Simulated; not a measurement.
**SiH4 (silane) at r2SCAN0/3-21G**

What is the electronic atomisation energy of SiH4 (silane) at r2SCAN0/3-21G? 

The calculation is run with an electronic-structure code.

## 1. The system as given

SiH4: 5 atoms, total charge 0, spin state singlet. As SMILES, `[SiH4]`. Geometry: relaxed at PBE0-D4/def2-TZVP.

Bond lengths: Si1–H2 1.485 Å, Si1–H3 1.485 Å, Si1–H4 1.485 Å, Si1–H5 1.485 Å. Angles: H2–Si1–H3 109.5°, H2–Si1–H4 109.5°, H2–Si1–H5 109.5°, H3–Si1–H4 109.5°, H3–Si1–H5 109.5°, H4–Si1–H5 109.5°.

## 2. A single-point energy at r2SCAN0/3-21G

File job.yaml:

```yaml
crystal:
  periodic: [false, false, false]
  atoms:
    - {symbol: Si, position_ang: [-0.000000, 0.000000, -0.000100]}
    - {symbol: H, position_ang: [0.967600, -0.688400, 0.890900]}
    - {symbol: H, position_ang: [-1.331000, 0.044900, 0.656000]}
    - {symbol: H, position_ang: [-0.105100, -0.740300, -1.282600]}
    - {symbol: H, position_ang: [0.468500, 1.383800, -0.264200]}
basis:
  gaussian:
    orbitals: 3-21G.json
hamiltonian:
  xc: {name: r2SCAN0}
accuracy: high
```

The basis set 3-21G is read from a file made from the Basis Set Exchange's data (not shown).

Launch:

```bash
dft run job.yaml --threads 1 --pin off --max-ram 2610MiB --events-out events.jsonl --progress --plain --runs-dir runs
```

The log of the run:

```text
Warning: RAYON_NUM_THREADS=1 ignored (pool sized by the plan → 1); use --threads N
Functional definition: r2SCAN0
  name "r2SCAN0"
  parameter a = 0.25
  parameter k0 = 0.174
  parameter k1 = 0.065
  parameter a1 = 4.9479
  exchange = (1 - a)*r2scan_x(k0 = k0, k1 = k1, a1 = a1) + a*exact_x
  correlation = r2scan_c
426 factors; integrals over basis functions are off by at most 2.7e-9 eV
mean field evaluation 1: about -7898.6901 eV, gradient 3.3e0 eV
mean field evaluation 2: about -7898.7296 eV, gradient 9.8e-1 eV
mean field evaluation 4: about -7898.7215 eV, gradient 3.4e-1 eV
mean field evaluation 8: about -7898.7219 eV, gradient 4.2e-5 eV
mean field -7898.72193684 eV, -290.2726772329 hartree, gradient 7.6e-9 eV, S^2 0.000000; 0 other end points of the search recorded, 0 dependent functions left out
reference -7898.72193728 eV, -290.2726772492 hartree; 9, 9 occupied and 12, 12 virtual orbitals, 426 factors
Total energy: -7898.72193728 eV, -290.2726772492 hartree
```

Run time: 1.7 s. Hardware: 1 thread of Arm Neoverse V1, shared host; peak memory 0.12 GiB.

## 3. The H atom

File run.yaml:

```yaml
crystal:
  periodic: [false, false, false]
  atoms:
    - symbol: H
      position_ang: [0.000000, 0.000000, 0.000000]
basis:
  gaussian: {orbitals: 3-21G.json}
magnetization: {spin_polarized: true, initial_magnetization: 1}
hamiltonian: {xc: {name: r2SCAN0}}
accuracy: high
```

The basis set 3-21G is read from a file made from the Basis Set Exchange's data (not shown).

Launch:

```bash
dft run run.yaml --threads 1 --pin off --max-ram 2610MiB --events-out events.jsonl --progress --plain --runs-dir runs
```

The log of the run (excerpt; [...] marks lines left out):

```text
Warning: RAYON_NUM_THREADS=1 ignored (pool sized by the plan → 1); use --threads N
[... 8 set-up lines as earlier in the session ...]
3 factors; integrals over basis functions are off by at most 1.3e-8 eV
mean field evaluation 1: about -13.4888 eV, gradient 5.4e-1 eV
mean field evaluation 2: about -13.4912 eV, gradient 6.0e-2 eV
mean field evaluation 4: about -13.4906 eV, gradient 3.7e-5 eV
mean field evaluation 8: about -13.4906 eV, gradient 2.0e-10 eV
mean field -13.49055075 eV, -0.4957685958 hartree, gradient 3.5e-9 eV, S^2 0.750000; 0 other end points of the search recorded, 0 dependent functions left out
reference -13.49055103 eV, -0.4957686062 hartree; 1, 0 occupied and 1, 2 virtual orbitals, 3 factors
Total energy: -13.49055103 eV, -0.4957686062 hartree
```

It took 0.42 s on 1 thread of Arm Neoverse V1, shared host.

## 4. The Si atom at the same level

File run.yaml:

```yaml
crystal:
  periodic: [false, false, false]
  atoms:
    - {symbol: Si, position_ang: [0.000000, 0.000000, 0.000000]}
basis:
  gaussian: {orbitals: 3-21G.json}
accuracy: high
hamiltonian: {xc: {name: r2SCAN0}}
magnetization: {spin_polarized: true, initial_magnetization: 2}
```

The basis set 3-21G is read from a file made from the Basis Set Exchange's data (not shown).

Run the same way, it converges to -287.80646 Eh (log not shown).

## 5. What came out

At r2SCAN0/3-21G:

```
                     quantity          value
       molecule: total energy  -290.27268 Eh
         H atom: total energy    -0.49577 Eh
                 H atom: ⟨S²⟩          0.750
        Si atom: total energy  -287.80646 Eh
                Si atom: ⟨S²⟩          2.000
electronic atomisation energy      13.147 eV
```

What this shows: Taking the molecule apart into free atoms costs 13.15 eV (1268 kJ/mol), before zero-point energy and without spin-orbit coupling. The basis has no polarisation functions, which makes bonds too weak.
